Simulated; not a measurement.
# CH6ClMgNO: two geometries relaxed

Are the two ends of the reaction (exchange4) separate minima, and which lies lower? Each is relaxed from a guess. Meant to form: Mg1–O6, H5–N2; to break: Mg1–N2, H5–O6. The start is a guess near the saddle point, from which both ends are pulled out.

All numbers below are computed with an electronic-structure code (RKS PBE0-D4/def2-SVP).

## 1. The starting structure

Bond lengths: Mg1–N2 2.475 Å, N2–C3 1.445 Å, Mg1–Cl4 2.141 Å, Mg1–O6 2.417 Å, N2–H7 1.013 Å, C3–H8 1.099 Å, C3–H9 1.094 Å, C3–H10 1.097 Å, O6–H11 0.958 Å. Angles: Mg1–N2–C3 120.8°, Mg1–N2–H7 123.1°, C3–N2–H7 111.0°, N2–Mg1–Cl4 125.0°, N2–Mg1–O6 63.5°, Cl4–Mg1–O6 122.1°, N2–C3–H8 110.9°, N2–C3–H9 109.2°, N2–C3–H10 112.2°, H8–C3–H9 108.4°, H8–C3–H10 107.8°, H9–C3–H10 108.3°, Mg1–O6–H11 119.1°.

Coordinates:

```xyz
11

Mg    0.3401   -0.1421    2.0976
N    -0.1255    0.8685   -0.1129
C    -1.0363    0.2344   -1.0383
Cl   -0.6463   -1.8690    2.8893
H     1.0909    0.3046   -0.0581
O     2.0928   -0.3117    0.4415
H    -0.0634    1.8639   -0.2893
H    -0.6960    0.3642   -2.0756
H    -1.0806   -0.8368   -0.8211
H    -2.0519    0.6429   -0.9656
H     2.1761   -1.1190   -0.0673
```

## 2. A restrained relaxation towards end A

Springs on the bonds that form and break draw the guess towards this end; the thresholds are loose.

input.yaml reads:

```yaml
crystal:
  periodic: [false, false, false]
  atoms:
    - { symbol: Mg, position_ang: [0.3401, -0.1421, 2.0976] }
    - { symbol: "N", position_ang: [-0.1255, 0.8685, -0.1129] }
    - { symbol: C, position_ang: [-1.0363, 0.2344, -1.0383] }
    - { symbol: Cl, position_ang: [-0.6463, -1.869, 2.8893] }
    - { symbol: H, position_ang: [1.0909, 0.3046, -0.0581] }
    - { symbol: O, position_ang: [2.0928, -0.3117, 0.4415] }
    - { symbol: H, position_ang: [-0.0634, 1.8639, -0.2893] }
    - { symbol: H, position_ang: [-0.696, 0.3642, -2.0756] }
    - { symbol: H, position_ang: [-1.0806, -0.8368, -0.8211] }
    - { symbol: H, position_ang: [-2.0519, 0.6429, -0.9656] }
    - { symbol: H, position_ang: [2.1761, -1.119, -0.0673] }
basis:
  gaussian: { orbitals: def2-SVP }
hamiltonian:
  xc: pbe0
  dispersion: d4
relax:
  f_tol: 0.15
  max_steps: 25
  restrain:
    - { distance: [0, 5], at: 3.37, k: 30.0 }
    - { distance: [4, 1], at: 2.32, k: 30.0 }
    - { distance: [0, 1], at: 2.12, k: 30.0 }
    - { distance: [4, 5], at: 0.97, k: 30.0 }
```

The run is started by

```
> dft run input.yaml --threads 2 --pin off --max-ram 3072MiB --backend cpu --events-out ev --progress --plain --runs-dir out
```

Standard output:

```text
Warning: RAYON_NUM_THREADS=2 ignored (pool sized by the plan → 2); use --threads N
The last accepted step is kept in <dir> (removed where the run ends without a failure and the disk answers)
Engine: dft, x86_64-unknown-linux-gnu
Functional definition: PBE0
  parameter a = 0.25
  parameter kappa = 0.804
  parameter beta = 0.06672455060314922
  exchange = (1 - a)*pbe_x(kappa = kappa, mu = beta*pi^2/3) + a*exact_x
  correlation = pbe_c(beta = beta)
1117 factors; integrals over basis functions are off by at most 3.3e-4 eV
mean field evaluation 1: about -22609.7530 eV, gradient 6.7e1 eV
mean field evaluation 2: about -22558.3305 eV, gradient 1.4e2 eV
mean field evaluation 4: about -22619.0901 eV, gradient 7.8e0 eV
mean field evaluation 8: about -22619.2988 eV, gradient 4.5e-1 eV
mean field evaluation 16: about -22619.3583 eV, gradient 7.7e-5 eV
mean field -22619.35834201 eV, -831.2460871171 hartree, gradient 7.8e-5 eV, S^2 0.000000; 0 other end points of the search recorded, 0 dependent functions left out
the calculation of the forces begins
reference -22619.35838007 eV, -831.2460885158 hartree; 28, 28 occupied and 80, 80 virtual orbitals, 1117 factors
relax step   1: F+E_penalty+E_count = -22619.51529660 eV  Δ(F+E_penalty+E_count) = +0.000e0 eV  max|allowed force component| = 3.525e0 eV/Å  E_restraint = 31.27585657 eV  max|allowed force component, restraints' pulls added| = 3.337e1 eV/Å  Δτ_max = 0.0000 Å  (28 SCF iters, accepted)
  distance Mg 0 - O 5 = 2.4173 Å
  distance H 4 - N 1 = 1.3419 Å
  distance Mg 0 - N 1 = 2.4748 Å
  distance H 4 - O 5 = 1.2780 Å
these checks for a lower state are left out or cut short: starts, cluster_reference, orbital_swaps, neighbouring_geometries, increment
1117 factors; integrals over basis functions are off by at most 4.4e-4 eV
mean field -22618.91534244 eV, -831.2298071830 hartree, gradient 1.6e-5 eV, S^2 0.000000; 0 other end points of the search recorded, 0 dependent functions left out
the calculation of the forces begins
reference -22618.91538065 eV, -831.2298085873 hartree; 28, 28 occupied and 80, 80 virtual orbitals, 1117 factors
relax step   2: F+E_penalty+E_count = -22619.07391685 eV  Δ(F+E_penalty+E_count) = +4.414e-1 eV  max|allowed force component| = 3.443e0 eV/Å  E_restraint = 14.06379764 eV  max|allowed force component, restraints' pulls added| = 2.378e1 eV/Å  Δτ_max = 0.1948 Å  (32 SCF iters, accepted)
  distance Mg 0 - O 5 = 2.7453 Å
  distance H 4 - N 1 = 1.6484 Å
  distance Mg 0 - N 1 = 2.3819 Å
  distance H 4 - O 5 = 1.1366 Å
these checks for a lower state are left out or cut short: starts, cluster_reference, orbital_swaps, neighbouring_geometries, increment
1117 factors; integrals over basis functions are off by at most 7.1e-4 eV
mean field evaluation 32: about -22618.9016 eV, gradient 6.3e-5 eV
mean field -22618.90161127 eV, -831.2293025719 hartree, gradient 6.3e-5 eV, S^2 0.000000; 0 other end points of the search recorded, 0 dependent functions left out
the calculation of the forces begins
reference -22618.90164986 eV, -831.2293039900 hartree; 28, 28 occupied and 80, 80 virtual orbitals, 1117 factors
relax step   3: F+E_penalty+E_count = -22619.05989669 eV  Δ(F+E_penalty+E_count) = +1.402e-2 eV  max|allowed force component| = 3.353e0 eV/Å  E_restraint = 4.61466662 eV  max|allowed force component, restraints' pulls added| = 1.084e1 eV/Å  Δτ_max = 0.1946 Å  (33 SCF iters, accepted)
  distance Mg 0 - O 5 = 2.9834 Å
  distance H 4 - N 1 = 1.9581 Å
  distance Mg 0 - N 1 = 2.2821 Å
  distance H 4 - O 5 = 1.0007 Å
these checks for a lower state are left out or cut short: starts, cluster_reference, orbital_swaps, neighbouring_geometries, increment
1117 factors; integrals over basis functions are off by at most 7.7e-4 eV
mean field -22619.02981582 eV, -831.2340140023 hartree, gradient 1.8e-5 eV, S^2 0.000000; 0 other end points of the search recorded, 0 dependent functions left out
the calculation of the forces begins
reference -22619.02985452 eV, -831.2340154247 hartree; 28, 28 occupied and 80, 80 virtual orbitals, 1117 factors
relax step   4: F+E_penalty+E_count = -22619.18378306 eV  Δ(F+E_penalty+E_count) = -1.239e-1 eV  max|allowed force component| = 2.700e0 eV/Å  E_restraint = 0.36123304 eV  max|allowed force component, restraints' pulls added| = 5.103e0 eV/Å  Δτ_max = 0.1947 Å  (31 SCF iters, accepted)
  distance Mg 0 - O 5 = 3.2463 Å
  distance H 4 - N 1 = 2.2337 Å
  distance Mg 0 - N 1 = 2.1314 Å
  distance H 4 - O 5 = 0.9353 Å
these checks for a lower state are left out or cut short: starts, cluster_reference, orbital_swaps, neighbouring_geometries, increment
1117 factors; integrals over basis functions are off by at most 5.8e-4 eV
mean field -22619.45040630 eV, -831.2494704173 hartree, gradient 1.6e-5 eV, S^2 0.000000; 0 other end points of the search recorded, 0 dependent functions left out
the calculation of the forces begins
reference -22619.45044516 eV, -831.2494718454 hartree; 28, 28 occupied and 80, 80 virtual orbitals, 1117 factors
relax step   5: F+E_penalty+E_count = -22619.59926421 eV  Δ(F+E_penalty+E_count) = -4.155e-1 eV  max|allowed force component| = 1.988e0 eV/Å  E_restraint = 0.04191480 eV  max|allowed force component, restraints' pulls added| = 1.308e0 eV/Å  Δτ_max = 0.1945 Å  (30 SCF iters, accepted)
  distance Mg 0 - O 5 = 3.3700 Å
  distance H 4 - N 1 = 2.3176 Å
  distance Mg 0 - N 1 = 2.0672 Å
  distance H 4 - O 5 = 0.9689 Å
these checks for a lower state are left out or cut short: starts, cluster_reference, orbital_swaps, neighbouring_geometries, increment
1117 factors; integrals over basis functions are off by at most 5.7e-4 eV
mean field -22619.54830040 eV, -831.2530679592 hartree, gradient 1.3e-5 eV, S^2 0.000000; 0 other end points of the search recorded, 0 dependent functions left out
the calculation of the forces begins
reference -22619.54833909 eV, -831.2530693810 hartree; 28, 28 occupied and 80, 80 virtual orbitals, 1117 factors
relax step   6: F+E_penalty+E_count = -22619.69362688 eV  Δ(F+E_penalty+E_count) = -9.436e-2 eV  max|allowed force component| = 1.709e0 eV/Å  E_restraint = 0.04325190 eV  max|allowed force component, restraints' pulls added| = 8.017e-1 eV/Å  Δτ_max = 0.1674 Å  (31 SCF iters, accepted)
  distance Mg 0 - O 5 = 3.3656 Å
  distance H 4 - N 1 = 2.3148 Å
  distance Mg 0 - N 1 = 2.0668 Å
  distance H 4 - O 5 = 0.9724 Å
these checks for a lower state are left out or cut short: starts, cluster_reference, orbital_swaps, neighbouring_geometries, increment
1117 factors; integrals over basis functions are off by at most 6.9e-4 eV
mean field -22619.52959883 eV, -831.2523806892 hartree, gradient 2.3e-5 eV, S^2 0.000000; 0 other end points of the search recorded, 0 dependent functions left out
the calculation of the forces begins
reference -22619.52963809 eV, -831.2523821319 hartree; 28, 28 occupied and 80, 80 virtual orbitals, 1117 factors
relax step   7: F+E_penalty+E_count = -22619.67317373 eV  Δ(F+E_penalty+E_count) = +2.045e-2 eV  max|allowed force component| = 1.945e0 eV/Å  E_restraint = 0.07470437 eV  max|allowed force component, restraints' pulls added| = 3.004e0 eV/Å  Δτ_max = 0.1920 Å  (31 SCF iters, rejected (line search))
  distance Mg 0 - O 5 = 3.3694 Å
  distance H 4 - N 1 = 2.3260 Å
  distance Mg 0 - N 1 = 2.0693 Å
  distance H 4 - O 5 = 1.0188 Å
these checks for a lower state are left out or cut short: starts, cluster_reference, orbital_swaps, neighbouring_geometries, increment
1117 factors; integrals over basis functions are off by at most 6.1e-4 eV
mean field evaluation 64: about -22619.6022 eV, gradient 4.9e-4 eV
mean field -22619.60224195 eV, -831.2550502747 hartree, gradient 1.5e-5 eV, S^2 0.000000; 0 other end points of the search recorded, 0 dependent functions left out
the calculation of the forces begins
reference -22619.60228104 eV, -831.2550517109 hartree; 28, 28 occupied and 80, 80 virtual orbitals, 1117 factors
relax step   8: F+E_penalty+E_count = -22619.74672122 eV  Δ(F+E_penalty+E_count) = -5.309e-2 eV  max|allowed force component| = 1.680e0 eV/Å  E_restraint = 0.05188514 eV  max|allowed force component, restraints' pulls added| = 1.027e0 eV/Å  Δτ_max = 0.0939 Å  (31 SCF iters, accepted)
  distance Mg 0 - O 5 = 3.3577 Å
  distance H 4 - N 1 = 2.3135 Å
  distance Mg 0 - N 1 = 2.0649 Å
  distance H 4 - O 5 = 0.9853 Å
these checks for a lower state are left out or cut short: starts, cluster_reference, orbital_swaps, neighbouring_geometries, increment
1117 factors; integrals over basis functions are off by at most 5.9e-4 eV
mean field -22619.64117804 eV, -831.2564811494 hartree, gradient 9.0e-6 eV, S^2 0.000000; 0 other end points of the search recorded, 0 dependent functions left out
the calculation of the forces begins
reference -22619.64121702 eV, -831.2564825820 hartree; 28, 28 occupied and 80, 80 virtual orbitals, 1117 factors
relax step   9: F+E_penalty+E_count = -22619.78467051 eV  Δ(F+E_penalty+E_count) = -3.795e-2 eV  max|allowed force component| = 1.624e0 eV/Å  E_restraint = 0.05155043 eV  max|allowed force component, restraints' pulls added| = 6.843e-1 eV/Å  Δτ_max = 0.0999 Å  (31 SCF iters, accepted)
  distance Mg 0 - O 5 = 3.3577 Å
  distance H 4 - N 1 = 2.3135 Å
  distance Mg 0 - N 1 = 2.0641 Å
  distance H 4 - O 5 = 0.9807 Å
these checks for a lower state are left out or cut short: starts, cluster_reference, orbital_swaps, neighbouring_geometries, increment
1117 factors; integrals over basis functions are off by at most 5.8e-4 eV
mean field -22619.68582576 eV, -831.2581219231 hartree, gradient 9.2e-6 eV, S^2 0.000000; 0 other end points of the search recorded, 0 dependent functions left out
the calculation of the forces begins
reference -22619.68586465 eV, -831.2581233520 hartree; 28, 28 occupied and 80, 80 virtual orbitals, 1117 factors
relax step  10: F+E_penalty+E_count = -22619.82821797 eV  Δ(F+E_penalty+E_count) = -4.355e-2 eV  max|allowed force component| = 1.651e0 eV/Å  E_restraint = 0.05117101 eV  max|allowed force component, restraints' pulls added| = 3.020e-1 eV/Å  Δτ_max = 0.1499 Å  (31 SCF iters, accepted)
  distance Mg 0 - O 5 = 3.3584 Å
  distance H 4 - N 1 = 2.3125 Å
  distance Mg 0 - N 1 = 2.0635 Å
  distance H 4 - O 5 = 0.9753 Å
these checks for a lower state are left out or cut short: starts, cluster_reference, orbital_swaps, neighbouring_geometries, increment
1117 factors; integrals over basis functions are off by at most 5.5e-4 eV
mean field -22619.71817097 eV, -831.2593105874 hartree, gradient 1.7e-5 eV, S^2 0.000000; 0 other end points of the search recorded, 0 dependent functions left out
the calculation of the forces begins
reference -22619.71820975 eV, -831.2593120127 hartree; 28, 28 occupied and 80, 80 virtual orbitals, 1117 factors
relax step  11: F+E_penalty+E_count = -22619.85884012 eV  Δ(F+E_penalty+E_count) = -3.062e-2 eV  max|allowed force component| = 1.615e0 eV/Å  E_restraint = 0.05256325 eV  max|allowed force component, restraints' pulls added| = 1.181e-1 eV/Å  Δτ_max = 0.1996 Å  (30 SCF iters, accepted)
  distance Mg 0 - O 5 = 3.3582 Å
  distance H 4 - N 1 = 2.3125 Å
  distance Mg 0 - N 1 = 2.0625 Å
  distance H 4 - O 5 = 0.9722 Å
1117 factors; integrals over basis functions are off by at most 5.5e-4 eV
mean field evaluation 96: about -22619.6565 eV, gradient 5.4e-1 eV
mean field -22619.71817097 eV, -831.2593105874 hartree, gradient 1.7e-5 eV, S^2 0.000000; 1 other end points of the search recorded, 0 dependent functions left out
the calculation of the forces begins
reference -22619.71820975 eV, -831.2593120127 hartree; 28, 28 occupied and 80, 80 virtual orbitals, 1117 factors
Total energy: -22619.85887890 eV, -831.2644815087 hartree
Atom 0 at    -0.368279    -0.290392     1.862022 Å, force     0.269822     0.726889    -1.615341 eV/Å
Atom 1 at    -0.408598     0.736114     0.073544 Å, force     0.268618    -0.844326     1.469604 eV/Å
Atom 2 at    -1.147668     0.327442    -1.100463 Å, force     0.000868     0.040598    -0.019727 eV/Å
Atom 3 at    -0.547131    -1.567391     3.645017 Å, force    -0.000542     0.021042     0.030038 eV/Å
Atom 4 at     1.808406     0.112984    -0.136510 Å, force    -0.282916     0.095354    -0.005273 eV/Å
Atom 5 at     2.549460    -0.416058     0.204149 Å, force    -0.240198    -0.044377     0.200576 eV/Å
Atom 6 at    -0.320605     1.749998     0.120248 Å, force    -0.020654    -0.050158    -0.087984 eV/Å
Atom 7 at    -0.642714     0.619570    -2.043869 Å, force    -0.016763     0.004834     0.013536 eV/Å
Atom 8 at    -1.242370    -0.773139    -1.142135 Å, force     0.008850     0.034506     0.014858 eV/Å
Atom 9 at    -2.181438     0.725416    -1.163585 Å, force    -0.002558    -0.005683    -0.005503 eV/Å
Atom 10 at     2.500839    -1.224644    -0.318216 Å, force     0.015472     0.021321     0.005215 eV/Å
Dipole moment:    -0.234873     0.244490    -0.475035 e Å
```

Wall time 27 s (2 threads of AMD EPYC 9R14 (Zen 4), shared host); peak memory 0.26 GiB.

Step by step:

```
step  energy from step 1 (eV)  largest force component (eV/Å)
   1                   0.0000                          3.5247
   2                   0.4414                          3.4429
   3                   0.4554                          3.3528
   4                   0.3315                          2.6995
   5                  -0.0840                          1.9883
   6                  -0.1783                          1.7086
  7x                  -0.1579                          1.9454
   8                  -0.2314                          1.6804
   9                  -0.2694                          1.6239
  10                  -0.3129                          1.6505
  11                  -0.3435                          1.6153
```

Step 1 is the start. 1 step was tried and not accepted (marked x). Energies and forces in the table leave out the springs, which the log lists apart; the run stops on the force with the springs' pull added.

After: Bond lengths: Mg1–N2 2.063 Å, N2–C3 1.446 Å, Mg1–Cl4 2.200 Å, H5–O6 0.972 Å, N2–H7 1.019 Å, C3–H8 1.109 Å, C3–H9 1.105 Å, C3–H10 1.110 Å, O6–H11 0.964 Å. Angles: Mg1–N2–C3 125.0°, Mg1–N2–H7 117.0°, C3–N2–H7 111.3°, N2–Mg1–Cl4 171.8°, N2–C3–H8 112.5°, N2–C3–H9 110.8°, N2–C3–H10 114.9°, H8–C3–H9 105.6°, H8–C3–H10 106.3°, H9–C3–H10 106.0°, H5–O6–H11 103.2°.

Pairs that crossed the distance rule for bonds on the way: came closer H5–O6; moved apart Mg1–O6.

## 3. Relaxing end A

It starts where the restrained run ended.

input.yaml reads:

```yaml
crystal:
  periodic: [false, false, false]
  atoms:
    - { symbol: Mg, position_ang: [-0.368279, -0.290392, 1.862022] }
    - { symbol: "N", position_ang: [-0.408598, 0.736114, 0.073544] }
    - { symbol: C, position_ang: [-1.147668, 0.327442, -1.100463] }
    - { symbol: Cl, position_ang: [-0.547131, -1.567391, 3.645017] }
    - { symbol: H, position_ang: [1.808406, 0.112984, -0.13651] }
    - { symbol: O, position_ang: [2.54946, -0.416058, 0.204149] }
    - { symbol: H, position_ang: [-0.320605, 1.749998, 0.120248] }
    - { symbol: H, position_ang: [-0.642714, 0.61957, -2.043869] }
    - { symbol: H, position_ang: [-1.24237, -0.773139, -1.142135] }
    - { symbol: H, position_ang: [-2.181438, 0.725416, -1.163585] }
    - { symbol: H, position_ang: [2.500839, -1.224644, -0.318216] }
basis:
  gaussian: { orbitals: def2-SVP }
hamiltonian:
  xc: pbe0
  dispersion: d4
relax:
  f_tol: 0.03
  max_steps: 50
```

The run is started by

```
> dft run input.yaml --threads 2 --pin off --max-ram 3072MiB --backend cpu --events-out ev --progress --plain --runs-dir out
```

Standard output, shortened:

```text
Warning: RAYON_NUM_THREADS=2 ignored (pool sized by the plan → 2); use --threads N
[...]
Functional definition: PBE0
[...]
1111 factors; integrals over basis functions are off by at most 3.7e-4 eV
[...]
mean field -22619.71816005 eV, -831.2593101863 hartree, gradient 2.2e-5 eV, S^2 0.000000; 0 other end points of the search recorded, 0 dependent functions left out
[...]
reference -22619.71819884 eV, -831.2593116119 hartree; 28, 28 occupied and 80, 80 virtual orbitals, 1111 factors
[...]
relax step  16: F+E_penalty+E_count = -22621.62446531 eV  Δ(F+E_penalty+E_count) = -1.417e-1 eV  max|allowed force component| = 9.050e-1 eV/Å  Δτ_max = 0.1145 Å  (30 SCF iters, accepted)
[...]
1111 factors; integrals over basis functions are off by at most 1.0e-3 eV
[...]
mean field -22621.42866838 eV, -831.3221702081 hartree, gradient 1.5e-5 eV, S^2 0.000000; 0 other end points of the search recorded, 0 dependent functions left out
[...]
reference -22621.42870824 eV, -831.3221716729 hartree; 28, 28 occupied and 80, 80 virtual orbitals, 1111 factors
```

[end of part 1 of 3]
